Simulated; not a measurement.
# Li: a surface, (110), 1 layers

Aim: cut a slab of Li (110), 1 layers from the relaxed bulk, relax it, and get surface energy and work function. Methods of the runs shown: LAPW, norm-conserving and crystal datasets. Companion runs by PAW are cited. Its runs: bulk in the slab's orientation (LAPW); the reference run (LAPW, norm-conserving and crystal datasets); no images along the normal (LAPW).

Computed with an electronic-structure code (DFT PBE, with the methods named in each step, unless a step's input says otherwise).

1 further run of the same task is left out (it didn't finish).

## (1) The starting structure

The structure is cubic, space group Im-3m (No. 229). Conventional cell: a = 3.431 Å, b = 3.431 Å, c = 3.431 Å, α = 90.00°, β = 90.00°, γ = 90.00°. Around Li (site symmetry m-3m) lie 8 Li at 2.97 Å.

Structure file:

```xyz
2
Lattice="-1.7154 1.7154 1.7154 1.7154 -1.7154 1.7154 3.4308 3.4308 0.0000" Properties=species:S:1:pos:R:3 pbc="T T T"
Li    0.0000    0.0000    0.0000
Li    1.7154    1.7154    1.7154
```

Atoms are numbered in the order of the input: Li1, Li2.

## (2) Bulk in the slab's orientation, LAPW

input.yaml reads:

```yaml
crystal:
  lattice:
    - [-1.7154021332, 1.7154021332, 1.7154021332]
    - [1.7154021332, -1.7154021332, 1.7154021332]
    - [3.4308042664, 3.4308042664, 0.0]
  atoms:
    - { symbol: Li, position: [0.0, 0.0, 0.0] }
    - { symbol: Li, position: [0.5, 0.5, 0.5] }
kpoints:
  mp_grid: { grid: [12, 12, 7] }
scf:
  occupations: { method: fermi_dirac, width: 0.08 }
hamiltonian:
  xc: pbe
  pseudopotentials: { kind: all_electron, lapw: { basis_error: 0.001 } }
output:
  forces: true
  stress: true
  eigenvalues: true
```

Launch:

```sh
$ dft run input.yaml --threads 2 --pin off --max-ram 4096MiB --backend cpu --events-out ev --progress --plain --runs-dir out
```

The log of the run, shortened:

```text
LAPW: plane waves up to 4.350 Å⁻¹, error target 1.0e-3 eV per atom; small_component_spin mean_spin; Li in spheres of 1.486 Å, 3 of its electrons in bands, Dirac shells []
[...]
Pseudopotentials: kind: all_electron
Pseudopotential: Li, LAPW, valence charge 3, Koelling and Harmon's equation, gaussian nucleus
Functional definition: PBE
[...]
Crystal: 2 atoms, lattice volume = 40.382 Å³
Basis set: ecut = 72.1091732688949 eV, 47 PW (Γ), exchange–correlation at level 2
Bands: 7, of which v1, the nominal top of the filled ones, is band 3 counted from 1 (2 counted from 0)
Symmetry: 16 space group operations
Space group: Im-3m (ITA 229), of the structure as read, at distance tolerance 3.4e-5 Å
k-points: 172 of 1008
[...]
SCF iter   1: F=—  HF=-409.380783 eV  |F-HF|=—  |Δ(HF+E_count)|=         —  Δρ=1.78e-3  dr2=1.12e-3  ethr=1.85e-5  ⟨swp⟩=4.0  Hψ=10698  notcnv=0
[...]
SCF iter   4: F=-409.379136 eV  HF=-409.379136 eV  |F-HF|=3.84e-8  |Δ(HF+E_count)|=   7.44e-6  Δρ=7.84e-6  dr2=2.71e-8  ethr=1.90e-7  ⟨swp⟩=2.0  Hψ=3732  notcnv=0
[...]
the search or the solves at the SCF's close seem to have found levels that the self-consistency loop had missed (the run counts 1). By its estimate they hold under 1e-12 electrons; where the run keeps them, the occupations were computed again with them
SCF converged after 4 iterations
Free energy (F): -409.379136 eV
[...]
E sigma→0 (E₀):  -409.368505 eV
Entropy (-TS):   -0.021263 eV (-10.631 meV/atom)
Fermi energy:    0.921221 eV
[...]
--- Forces (eV/Å), atoms counted from 1 ---
  atom   1  Li     0.00000000     0.00000000     0.00000000
  atom   2  Li     0.00000000     0.00000000     0.00000000
[...]
--- Stress (GPa, compression-positive) ---
        0.040917      -0.069903       0.000000
       -0.069903       0.040917       0.000000
        0.000000       0.000000       0.123443
  P = ⅓ Tr σ = 0.0684 GPa (0.684 kbar)
--- Band table (eV; the first three rows and the last of 172) ---
  k-point 0: bands = ["-45.5855", "-45.5660", "-2.6569", "1.1657", "4.1754", "11.3137", "12.7901"]
[...]
```

Run time: 2.4 s. Hardware: 2 threads of Intel Xeon Platinum 8488C (Sapphire Rapids), shared host; peak memory 0.26 GiB.

This run gives: pressure 0.07 GPa; no gap.

## (3) The slab as cut

The slab cell holds 1 atoms: a = 2.971 Å, b = 2.971 Å, c = 20.000 Å, α = 90.00°, β = 90.00°, γ = 109.47°.

## (4) Slab as cut, LAPW

input.yaml reads:

```yaml
crystal:
  lattice:
    - [2.9711636501, 0.0, 0.0]
    - [-0.9903878834, 2.8012399534, 0.0]
    - [0.0, 0.0, 20.0]
  atoms:
    - { symbol: Li, position: [0.0, 0.0, 0.5] }
kpoints:
  mp_grid: { grid: [12, 12, 1] }
scf:
  occupations: { method: fermi_dirac, width: 0.08 }
hamiltonian:
  xc: pbe
  pseudopotentials: { kind: all_electron, lapw: { basis_error: 0.001 } }
output:
  forces: true
  stress: true
  eigenvalues: true
  populations: true
  dos: { projected: true, de: 0.2, e_range: [-14, 8] }
efield:
  axis: 3
  amplitude: 0
  dipole_correction: true
```

Launch:

```sh
$ dft run input.yaml --threads 2 --pin off --max-ram 4096MiB --backend cpu --events-out ev --progress --plain --runs-dir out
```

The log of the run:

```text
Li: projections on atomic orbitals take those of the free atom 1s2 2s1, of charge +0.00 (hamiltonian.pseudopotentials.projection_atoms)
LAPW: plane waves up to 4.288 Å⁻¹, error target 1.0e-3 eV per atom; small_component_spin mean_spin; Li in spheres of 1.486 Å, 3 of its electrons in bands, Dirac shells []
Engine: dft
[... 3 set-up lines as earlier in the session ...]
  parameter kappa = 0.804
  parameter beta = 0.06672455060314922
  exchange = pbe_x(kappa = kappa, mu = beta*pi^2/3)
  correlation = pbe_c(beta = beta)
Crystal: 1 atoms, lattice volume = 166.459 Å³
Basis set: ecut = 70.0702640265589 eV, 191 PW (Γ), exchange–correlation at level 2
Bands: 6, of which v1, the nominal top of the filled ones, is band 2 counted from 1 (1 counted from 0)
Symmetry: 4 space group operations
k-points: 43 of 144
Non-local potential: Li, projectors of the file, none
Initial density: superposition of atomic densities (neutral atoms: chi_scale 0, normalization atom)
Initial wavefunctions: plane waves of lowest kinetic energy (no species holds an atomic orbital)
Functional: x = pbe(κ = 0.804, μ = 0.2195149727645171), c = pbe(β = 0.06672455060314922)
iter 1 solved again at ethr=4.89e-3 eV; its pass at ethr=1.00e-1 eV (dr2=1.47e-1 eV) is discarded
SCF iter   1: F=—  HF=-204.211758 eV  |F-HF|=—  |Δ(HF+E_count)|=         —  Δρ=3.92e-3  dr2=1.47e-1  ethr=4.89e-3  p=0.000 e·Å  D=5.74e-16 V/Å  ΔV_dip=-0.00 eV  dr2_dipole=1.06e-30  V_vac-E_F(+/−)=4.91/4.91 eV  ⟨swp⟩=2.8  Hψ=2057  notcnv=0
efield: sawtooth ramp at fractional position 0.9500 (placed from the atoms, in the widest stretch of the axis that holds none; the zero of the levels goes with the place), width 0.1000; the density the first Hamiltonian is built on has a dipole p = -0.000 e·Å; the dipole correction subtracts the counter field D = -2.23e-16 V/Å, which shifts the + side's vacuum level by +0.00 eV against the − side's; the planar-averaged density in the ramp window peaks in size at 3.4e-7 e/Å³
preconditioner: auto → LDOS  [metal: Δε(μ)=0.012 eV  Ē_g=5.882 eV  σ=0.080 eV  W_gap=0.04  n_scr=8 (ndim 8)  ℏωp=2.9 eV  f_vac=0.650  D(μ)=0.61/eV (n_scr^D=4)  β→1.0]
SCF iter   2: F=—  HF=-204.167941 eV  |F-HF|=—  |Δ(HF+E_count)|=   4.38e-2  Δρ=1.57e-3  dr2=1.66e-2  ethr=4.89e-3  p=0.000 e·Å  D=4.41e-15 V/Å  ΔV_dip=-0.00 eV  dr2_dipole=3.33e-29  V_vac-E_F(+/−)=3.73/3.73 eV  ⟨swp⟩=2.8  Hψ=852  notcnv=0
iter 3 solved again at ethr=8.14e-6 eV; its pass at ethr=5.54e-4 eV (dr2=2.44e-4 eV) is discarded
SCF iter   3: F=—  HF=-204.167453 eV  |F-HF|=—  |Δ(HF+E_count)|=   4.89e-4  Δρ=2.66e-4  dr2=2.45e-4  ethr=8.14e-6  p=-0.000 e·Å  D=-3.76e-14 V/Å  ΔV_dip=0.00 eV  dr2_dipole=1.97e-26  V_vac-E_F(+/−)=3.32/3.32 eV  ⟨swp⟩=2.1  Hψ=1408  notcnv=0
SCF iter   4: F=—  HF=-204.167799 eV  |F-HF|=—  |Δ(HF+E_count)|=         —  Δρ=3.66e-5  dr2=3.06e-6  ethr=8.14e-6  p=0.000 e·Å  D=8.42e-13 V/Å  ΔV_dip=-0.00 eV  dr2_dipole=6.35e-24  V_vac-E_F(+/−)=3.30/3.30 eV  ⟨swp⟩=2.8  Hψ=683  notcnv=0
the basis was enlarged: its passes take 56.7 KiB over the memory plan, 2 of 2 planned eigensolver slots
SCF iter   5: F=-204.167808 eV  HF=-204.167807 eV  |F-HF|=2.29e-7  |Δ(HF+E_count)|=   7.92e-6  Δρ=6.13e-6  dr2=9.14e-8  ethr=1.02e-7  p=-0.000 e·Å  D=-1.45e-11 V/Å  ΔV_dip=0.00 eV  dr2_dipole=1.89e-21  V_vac-E_F(+/−)=3.30/3.30 eV  ⟨swp⟩=2.7  Hψ=661  notcnv=0
SCF 1 converged in 5 iterations: F = -204.167808 eV  dr2 = 9.14e-8
the search or the solves at the SCF's close seem to have found levels that the self-consistency loop had missed (the run counts 1). By its estimate they hold under 1e-12 electrons; where the run keeps them, the occupations were computed again with them
SCF converged after 5 iterations
Free energy (F): -204.167808 eV
Harris-Foulkes:  -204.167807 eV  (|F-HF|=2.29e-7)
Internal energy: -204.155416 eV  (E = F + TS)
E sigma→0 (E₀):  -204.161612 eV
Entropy (-TS):   -0.012392 eV (-12.392 meV/atom)
Fermi energy:    -2.661431 eV
Dipole field:    D = -0.000000 V/Å  (p = -0.000000 e·Å, saw-weighted, corrected)
Work function:   Φ+ = 3.2960 eV   Φ− = 3.2960 eV
Levels:          The Fermi level and band energies are counted from a zero that moves with the ramp; work functions are not
--- Per-component energies (eV) ---
  E_band       = -103.607272
  E_kinetic    = 202.660614
  E_xc         = -50.090107
  E_efield     = 0.000000  (sawtooth field / dipole correction)
  E_electrostatic = -356.725923  (all electrons and nuclei)
  E_smearing   = -0.012392  (= −TS)
  E_closure    = 0.000000  (closes the sum)
  E_atoms      = -202.784629  (free atoms, spherical and without spin; not in F)
  Σ components = -204.167808   (vs F -204.167808, Δ=0.00e0)
  Basis errors (estimates in eV, not in F): energy 6.3e-4 per atom: plane waves 6.0e-4 (3.5e-4 summed), levels above the bands 1.4e-28, relativity 5.6e-9, radial functions 2.9e-5, core shells 0.0e0; eigenvalues (radial functions only) 1.8e-6; not estimated: angular momenta, meshes, grids; target (lapw.basis_error) 1.0e-3; muffin-tin radii Li 1.486 Å
--- Forces (eV/Å), atoms counted from 1 ---
  atom   1  Li     0.00000000    -0.00000000    -0.00000000
  max |Σ_I F_I| component: 3.38e-12 eV/Å
--- Stress (GPa, compression-positive) ---
        0.051215      -0.143066       0.000000
       -0.143066      -0.049948      -0.000000
        0.000000      -0.000000       0.000658
  P = ⅓ Tr σ = 0.0006 GPa (0.006 kbar)
--- Band table (eV; the first three rows and the last of 43) ---
  k-point 0: bands = ["-49.9624", "-4.7646", "-2.2897", "0.2126", "0.7706", "0.9813"]
  k-point 1: bands = ["-49.9618", "-4.6647", "-2.1582", "0.3397", "0.9033", "1.1107"]
  k-point 2: bands = ["-49.9601", "-4.3671", "-1.7642", "0.7192", "1.3010", "1.4976"]
  k-point 42: bands = ["-49.9463", "-0.9871", "2.0283", "3.5456", "4.3129", "4.4807"]
--- Löwdin populations: 1 site ---
  site symbol       q [e]
     0     Li      2.9337
  spilling = 0.022091 (of n_electrons = 3.000000)
```

Run time: 0.99 s. Hardware: 2 threads of Intel Xeon Platinum 8488C (Sapphire Rapids), shared host; peak memory 0.25 GiB.

Read from it: no gap; work function 3.30 eV.

States per cell, counted by energy window (eV from the Fermi level, on a grid of 0.20 eV):

```csv
from,to,total,Li 2s
-3,-2,0.00,0.00
-2,-1,0.46,0.44
-1,0,0.50,0.45
0,1,0.79,0.35
1,2,0.72,0.12
2,3,0.42,0.01
3,4,1.47,0.25
4,5,2.01,0.12
```

## (5) Slab as cut, norm-conserving

input.yaml, as its differences from that of step 4:

```diff
@@ -13,3 +13,3 @@
   xc: pbe
-  pseudopotentials: { kind: all_electron, lapw: { basis_error: 0.001 } }
+  pseudopotentials: { kind: nc }
 output:
@@ -18,4 +18,2 @@
   eigenvalues: true
-  populations: true
-  dos: { projected: true, de: 0.2, e_range: [-14, 8] }
 efield:
```

Launch:

```sh
$ dft run input.yaml --threads 2 --pin off --max-ram 4096MiB --backend cpu --events-out ev --progress --plain --runs-dir out
```

The log of the run, shortened:

```text
[...]
Pseudopotentials: kind: nc
Pseudopotential: Li, nc, valence charge 3, recommended cutoff 1034.032677 eV (normal), Li.nc.paw
[... 1 set-up line as earlier in the session ...]
[...]
Crystal: 1 atoms, lattice volume = 166.459 Å³
Basis set: ecut = 1034.032677 eV, 12485 PW (Γ), exchange–correlation on 64×64×432 points (8 copies of the dense FFT grid, shifted against one another)
Bands: 6, of which v1, the nominal top of the filled ones, is band 2 counted from 1 (1 counted from 0)
[... 1 set-up line as earlier in the session ...]
k-points: 43 of 144
[...]
SCF iter   1: F=—  HF=-196.397584 eV  |F-HF|=—  |Δ(HF+E_count)|=         —  Δρ=3.94e-3  dr2=1.34e-1  ethr=3.10e-3  p=0.000 e·Å  D=1.14e-14 V/Å  ΔV_dip=-0.00 eV  dr2_dipole=1.27e-13  V_vac-E_F(+/−)=4.81/4.81 eV  ⟨swp⟩=7.2  Hψ=3160  notcnv=0
[...]
SCF iter   6: F=-196.358917 eV  HF=-196.358917 eV  |F-HF|=3.81e-9  |Δ(HF+E_count)|=   5.38e-8  Δρ=4.16e-7  dr2=2.94e-10  ethr=2.05e-9  p=0.000 e·Å  D=6.46e-8 V/Å  ΔV_dip=-0.00 eV  dr2_dipole=3.10e-14  V_vac-E_F(+/−)=3.30/3.30 eV  ⟨swp⟩=3.5  Hψ=1223  notcnv=0
[...]
SCF converged after 6 iterations
Free energy (F): -196.358917 eV
[...]
E sigma→0 (E₀):  -196.352721 eV
Entropy (-TS):   -0.012392 eV (-12.392 meV/atom)
Fermi energy:    -2.658136 eV
Dipole field:    D = -0.000000 V/Å  (p = -0.000000 e·Å, saw-weighted, corrected)
Work function:   Φ+ = 3.2969 eV   Φ− = 3.2968 eV
Levels:          The Fermi level and band energies are counted from a zero that moves with the ramp; work functions are not
[...]
--- Forces (eV/Å), atoms counted from 1 ---
  atom   1  Li     0.00000000     0.00000000    -0.00000002
[...]
--- Stress (GPa, compression-positive) ---
        0.050220      -0.143097       0.000000
       -0.143097      -0.050965       0.000000
       -0.000000      -0.000000      -0.000029
  P = ⅓ Tr σ = -0.0003 GPa (-0.003 kbar)
--- Band table (eV; the first three rows and the last of 43) ---
  k-point 0: bands = ["-49.9627", "-4.7614", "-2.2864", "0.2175", "0.7743", "0.9978"]
[...]
```

It took 5.8 s on 2 threads of Intel Xeon Platinum 8488C (Sapphire Rapids), shared host; peak memory 0.6 GiB.

This run gives: no gap; work function 3.30 eV.

## (6) Slab as cut, crystal datasets

input.yaml, as its differences from that of step 5:

```diff
@@ -13,3 +13,3 @@
   xc: pbe
-  pseudopotentials: { kind: nc }
+  pseudopotentials: { kind: all_electron, datasets: crystal }
 output:
```

Launch:

```sh
$ dft run input.yaml --threads 2 --pin off --max-ram 4096MiB --backend cpu --events-out ev --progress --plain --runs-dir out
```

The log of the run, shortened:

```text
[...]
band count auto-derived: 7 (N_el = 1.0; filled up to band 1; 5 by the electrons, moments and atoms)
[...]
[... 1 set-up line as earlier in the session ...]
Pseudopotential: Li, paw, valence charge 1, recommended cutoff 60 eV (normal), Koelling and Harmon's equation, gaussian nucleus
[... 1 set-up line as earlier in the session ...]
[...]
Crystal: 1 atoms, lattice volume = 166.459 Å³
Basis set: ecut = 60 eV, 165 PW (Γ), exchange–correlation on 16×16×108 points (8 copies of the dense FFT grid, shifted against one another)
Bands: 7, of which v1, the nominal top of the filled ones, is band 1 counted from 1 (0 counted from 0)
[... 1 set-up line as earlier in the session ...]
k-points: 43 of 144
[...]
SCF iter   1: F=—  HF=-204.206610 eV  |F-HF|=—  |Δ(HF+E_count)|=         —  Δρ=3.95e-3  dr2=1.42e-1  ethr=1.41e-2  p=0.000 e·Å  D=5.07e-15 V/Å  ΔV_dip=-0.00 eV  dr2_dipole=2.90e-29  V_vac-E_F(+/−)=4.85/4.85 eV  ⟨swp⟩=2.8  Hψ=2120  notcnv=0
[...]
Past the cutoffs: a stress includes 0.0006 GPa for waves and charges beyond them, in addition to the slope of what the spheres take
In the spheres:  the bands' charges fall short by 2.7e-6 e at most (sound up to 1e-3)
Fermi energy:    -2.662254 eV
Dipole field:    D = -0.000000 V/Å  (p = -0.000000 e·Å, saw-weighted, corrected)
Work function:   Φ+ = 3.2969 eV   Φ− = 3.2969 eV
Levels:          The Fermi level and band energies are counted from a zero that moves with the ramp; work functions are not
[...]
  The terms above E_closure are by the made datasets' own strengths, without shells solved beside the bands.
--- Forces (eV/Å), atoms counted from 1 ---
  atom   1  Li    -0.00000000     0.00000000     0.00000000
[...]
--- Stress (GPa, compression-positive) ---
        0.050151      -0.142995       0.000000
       -0.142995      -0.050962       0.000000
        0.000000      -0.000000       0.000009
  P = ⅓ Tr σ = -0.0003 GPa (-0.003 kbar)
--- Band table (eV; the first three rows and the last of 43) ---
  k-point 0: bands = ["-4.7654", "-2.2905", "0.2140", "0.7716", "0.9937"]
[...]
```

Wall time 2 s (2 threads of Intel Xeon Platinum 8488C (Sapphire Rapids), shared host); peak memory 0.3 GiB.

Read from it: no gap; work function 3.30 eV.

## (7) No images along the normal, LAPW

input.yaml reads:

```yaml
crystal:
  lattice:
    - [2.9711636501, 0.0, 0.0]
    - [-0.9903878834, 2.8012399534, 0.0]
    - [0.0, 0.0, 20.0]
  atoms:
    - { symbol: Li, position: [0.0, 0.0, 0.5] }
  periodic: [true, true, false]
kpoints:
  mp_grid: { grid: [12, 12, 1] }
scf:
  occupations: { method: fermi_dirac, width: 0.08 }
hamiltonian:
  xc: pbe
  pseudopotentials: { kind: all_electron, lapw: { basis_error: 0.001 } }
output:
  forces: true
  stress: true
  eigenvalues: true
```

Launch:

```sh
$ dft run input.yaml --threads 2 --pin off --max-ram 4096MiB --backend cpu --events-out ev --progress --plain --runs-dir out
```

The log of the run, shortened:

```text
Warning: crystal.periodic: the lattice vector that does not repeat stood 0.000° off the slab's normal, 20.000 Å along it as the deck builds it. The run solves the slab on a vector along the normal, 23.800 Å long, with every atom where it was (on the deck's vector they left 20.00 Å outside [...]
LAPW: plane waves up to 4.288 Å⁻¹, error target 1.0e-3 eV per atom; small_component_spin mean_spin; Li in spheres of 1.486 Å, 3 of its electrons in bands, Dirac shells []
[...]
[... 3 set-up lines as earlier in the session ...]
[...]
Crystal: 1 atoms, lattice volume = 198.086 Å³
Basis set: ecut = 70.0702640265589 eV, 225 PW (Γ), exchange–correlation at level 2
Bands: 6, of which v1, the nominal top of the filled ones, is band 2 counted from 1 (1 counted from 0)
Symmetry: 8 space group operations
Space group: Cmmm (ITA 65), of the structure as read, at distance tolerance 5.8e-5 Å
k-points: 43 of 144
[...]
SCF iter   1: F=—  HF=-204.211755 eV  |F-HF|=—  |Δ(HF+E_count)|=         —  Δρ=3.60e-3  dr2=1.47e-1  ethr=4.89e-3  ⟨swp⟩=2.9  Hψ=2096  notcnv=0
[...]
the basis was enlarged: its passes take 56.7 KiB over the memory plan, 2 of 2 planned eigensolver slots
SCF iter   5: F=-204.167806 eV  HF=-204.167806 eV  |F-HF|=2.41e-7  |Δ(HF+E_count)|=   7.61e-6  Δρ=5.93e-6  dr2=9.86e-8  ethr=1.05e-7  ⟨swp⟩=2.7  Hψ=662  notcnv=0
[...]
SCF converged after 5 iterations
Free energy (F): -204.167806 eV
[...]
E sigma→0 (E₀):  -204.161610 eV
Entropy (-TS):   -0.012392 eV (-12.392 meV/atom)
Fermi energy:    -3.295985 eV
[...]
--- Forces (eV/Å), atoms counted from 1 ---
  atom   1  Li     0.00000000     0.00000000     0.00000000
[...]
--- 2D stress c σ (N/m, compression-positive) ---
        0.102553      -0.286154       0.000000
       -0.286154      -0.099789       0.000000
        0.000000       0.000000       0.000000
  P = ½ c Tr σ = 0.0014 N/m
--- Band table (eV; the first three rows and the last of 43) ---
  k-point 0: bands = ["-50.5970", "-5.3992", "-2.9242", "-0.3934", "0.0715", "0.6969"]
[...]
  the weakly bound empty levels are not read free of the cell's end (augmented_plane_waves)
```

Wall time 1.8 s (2 threads of Intel Xeon Platinum 8488C (Sapphire Rapids), shared host); peak memory 0.26 GiB.

Read from it: no gap.

## (8) All runs together

The PAW rows are taken from companion runs at the same settings.

| run | surface energy (J/m²) | work function (eV; upper / lower face where they differ) | gap (eV) | largest force (eV/Å) | time |
| --- | --- | --- | --- | --- | --- |
| Slab as cut, LAPW | 0.502 | 3.30 | none | 0.000 | 0.99 s |
| Slab as cut, norm-conserving | – | 3.30 | none | 0.000 | 5.8 s |
| Slab as cut, crystal datasets | – | 3.30 | none | 0.000 | 2 s |
| No images along the normal, LAPW | 0.502 | – | none | 0.000 | 1.8 s |
| Slab as cut, PAW | 0.502 | 3.30 | none | 0.000 | 2 s |
| No images along the normal, PAW | 0.502 | – | none | 0.000 | 1.6 s |

Surface energy: (F of the slab less that of as many bulk atoms) over twice the area, the bulk computed in the slab's orientation.

## (9) Results

| quantity | value |
| --- | --- |
| surface energy (LAPW, cut) | 0.50 J/m² |
| work function (LAPW, cut) | 3.30 eV |
| work function (norm-conserving, cut) | 3.30 eV |
| work function (crystal datasets, cut) | 3.30 eV |
| surface energy (PAW, cut) | 0.50 J/m² |
| work function (PAW, cut) | 3.30 eV |

Thickness wasn't converged, and no reconstruction was sought.
